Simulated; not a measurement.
# A bilayer of two BeTe sheets of the honeycomb type: two sheets slid over each other

Method: DFT PBE+D3(BJ), scalar-relativistic, plane waves, PAW.

## 1. The structure to begin with

It takes space group P-6m2 (No. 187, hexagonal). The conventional cell has a = 4.009 Å, b = 4.009 Å, c = 28.000 Å, α = 90.00°, β = 90.00°, γ = 120.00°. Around Be (site symmetry -6m2) lie 3 Te at 2.31 Å. Te (site symmetry -6m2) is surrounded by 3 Be at 2.31 Å.

As a file:

```
Be Te
1.0
     4.00867    0.00000    0.00000
    -2.00434    3.47161    0.00000
     0.00000    0.00000   28.00000
Be Te
1 1
Direct
  0.33333 0.66667 0.50001
  0.66667 0.33333 0.49999
```

This sheet was relaxed beforehand with the same method; its gap on the mesh is 3.05 eV.

## 3. Plan of the scan

Atoms count from 1 in the order of the input.

The upper layer of a bilayer is slid over the lower one; relaxed at each slide: nothing; the origin of the map has Be3 above Be1; the distance between the facing planes is held at 3.46 Å.

The axes are (1) slide of the upper layer along the first cell vector, from Be3 above Be1: 9 values from 0.000 to 0.889, periodic; (2) slide of the upper layer along the second cell vector, from Be3 above Be1: 9 values from 0.000 to 0.889, periodic.

Nothing else is relaxed. Points are written as (first, second).

The two vectors of the plane (Å): (4.009, 0.000, 0.000); (-2.004, 3.472, 0.000).

(The set-up runs are not shown.)

## 4. Grid point (2/9, 4/9) of the map's two axes

Contents of input.yaml:

```yaml
crystal:
  lattice:
    - [4.0086721423, 0.0, 0.0]
    - [-2.0043360712, 3.4716119106, 0.0]
    - [0.0, 0.0, 17.5010932494]
  atoms:
    - { symbol: Be, position: [0.3333333333, 0.6666666667, 0.2571580278] }
    - { symbol: Te, position: [0.6666666667, 0.3333333333, 0.2571267941] }
    - { symbol: Be, position: [0.5555555556, 1.1111111111, 0.4548911966] }
    - { symbol: Te, position: [0.8888888889, 0.7777777778, 0.4548599628] }
basis:
  ecutwfc: 420
kpoints:
  mp_grid: { grid: [9, 9, 1] }
hamiltonian:
  xc: pbe
  dispersion: d3bj
scf:
  occupations: { method: gaussian, width: 0.05 }
output:
  forces: true
  eigenvalues: true
efield:
  axis: 3
  dipole_correction: true
  ramp_width: 0.04
```

On the command line:

```bash
> dft run input.yaml --threads 1 --pin off --max-ram 3072MiB --backend cpu --events-out ev --progress --plain --runs-dir out
```

What time and memory should one allow on 1 thread of Intel Xeon 6975P-C (Granite Rapids), shared host?

About 7.1 s, with a peak of 0.54 GiB.
